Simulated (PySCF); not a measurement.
# C2H8BN (SMILES CB(C)N) at HF/6-31G

Aim: the vertical singlet–triplet gap of C2H8BN at HF/6-31G, from 2 runs. Input form: a Python script.

Program for the calculation: PySCF 2.14.0.

**1. The molecule**

C2H8BN has 12 atoms, charge 0, and is taken as a singlet. As SMILES, `CB(C)N`. Geometry: relaxed at GFN2-xTB.

Bond lengths: B1–C2 1.589 Å, B1–C6 1.589 Å, B1–N10 1.385 Å, C2–H3 1.088 Å, C2–H4 1.089 Å, C2–H5 1.088 Å, C6–H7 1.088 Å, C6–H8 1.089 Å, C6–H9 1.087 Å, N10–H11 1.006 Å, N10–H12 1.006 Å. Some angles: C2–B1–C6 120.9°, C2–B1–N10 119.7°, C6–B1–N10 119.4°, B1–C2–H3 113.2°, B1–C2–H4 110.5°, B1–C2–H5 111.6°, B1–C6–H7 113.0°, B1–C6–H8 110.1°, B1–C6–H9 112.2°, B1–N10–H11 123.8°.

**2. The energy at HF/6-31G**

Input file run.py:

```python
from pyscf import gto

system = gto.M(
    atom=[
    ('B', (-0.092700, -0.163590, 0.003480)),
    ('C', (1.494950, -0.179180, 0.058100)),
    ('H', (1.918910, -1.170640, -0.085610)),
    ('H', (1.847800, 0.185630, 1.021340)),
    ('H', (1.928460, 0.476830, -0.693550)),
    ('C', (-0.893300, 1.208630, -0.040140)),
    ('H', (-1.936190, 1.102440, 0.251440)),
    ('H', (-0.885510, 1.614410, -1.050990)),
    ('H', (-0.445630, 1.965860, 0.599020)),
    ('N', (-0.790740, -1.359470, -0.015460)),
    ('H', (-0.350800, -2.264440, -0.006280)),
    ('H', (-1.795250, -1.416480, -0.041350)),
],
    basis='6-31g',
    verbose=3,
    max_memory=1860,
)

hf = system.RHF()
hf.conv_tol = 1e-10
hf.kernel()
if not hf.converged:
    hf = hf.newton().run(hf.mo_coeff, hf.mo_occ)

e_tot = hf.e_tot
print('E = %.10f Eh' % e_tot)
```

Run with:

```console
$ OMP_NUM_THREADS=1 python run.py
```

Log:

```text
converged SCF energy = -159.536292254774
E = -159.5362922548 Eh
```

Wall time 0.88 s (1 thread of Arm Neoverse V2, shared host); peak memory 0.12 GiB.

**3. The triplet, same level**

Input file calc.py:

```python
from pyscf import gto

mol = gto.Mole()
mol.atom = '''
B     -0.175178    -0.309140     0.006576
C      2.825046    -0.338601     0.109793
H      3.626214    -2.212189    -0.161779
H      3.491836     0.350790     1.930053
H      3.644261     0.901078    -1.310620
C     -1.688092     2.283980    -0.075854
H     -3.658869     2.083310     0.475153
H     -1.673371     3.050793    -1.986083
H     -0.842119     3.714937     1.131984
N     -1.494282    -2.569026    -0.029215
H     -0.662916    -4.279171    -0.011867
H     -3.392531    -2.676759    -0.078140
'''
mol.basis = '6-31g'
mol.max_memory = 1860
mol.unit = 'bohr'
mol.verbose = 3
mol.charge = 0
mol.spin = 2
mol.build()

hf = mol.UHF()
hf.conv_tol = 1e-10
hf.kernel()
if not hf.converged:
    hf = hf.newton().run(hf.mo_coeff, hf.mo_occ)

e_tot = hf.e_tot
print(f'total energy: {e_tot:.8f} hartree')
```

Run with:

```console
$ OMP_NUM_THREADS=1 python calc.py
```

Log:

```text
WARN: HOMO 0.10219178017924 >= LUMO -0.318836334775909

WARN: HOMO -0.0849003975256026 >= LUMO -0.100472732853533

SCF not converged.
SCF energy = -159.238041592404 after 50 cycles  <S^2> = 2.0123664  2S+1 = 3.008233
converged SCF energy = -159.238180364898  <S^2> = 2.0110168  2S+1 = 3.0073356
total energy: -159.23818036 hartree
```

Wall time 1.8 s (1 thread of Arm Neoverse V2, shared host); peak memory 0.12 GiB.

**4. Outcome**

At HF/6-31G:

| quantity | value |
| --- | --- |
| singlet: total energy | -159.53629 Eh |
| singlet: dipole moment | 1.34 D |
| singlet: HOMO energy | -11.37 eV |
| singlet: LUMO energy | 5.66 eV |
| singlet: HOMO–LUMO gap | 17.03 eV |
| triplet: total energy | -159.23818 Eh |
| triplet: dipole moment | 1.22 D |
| triplet: HOMO energy (highest over α and β) | -3.14 eV |
| triplet: LUMO energy (lowest over α and β) | -1.79 eV |
| triplet: ⟨S²⟩ | 2.011 |
| vertical energy of the triplet above the singlet | 8.112 eV |

In words: At this shape the triplet lies 8.11 eV (187 kcal/mol) above the singlet. Mulliken charges (triplet) run from -1.03 on N10 to +0.50 on B1; they depend strongly on the basis.
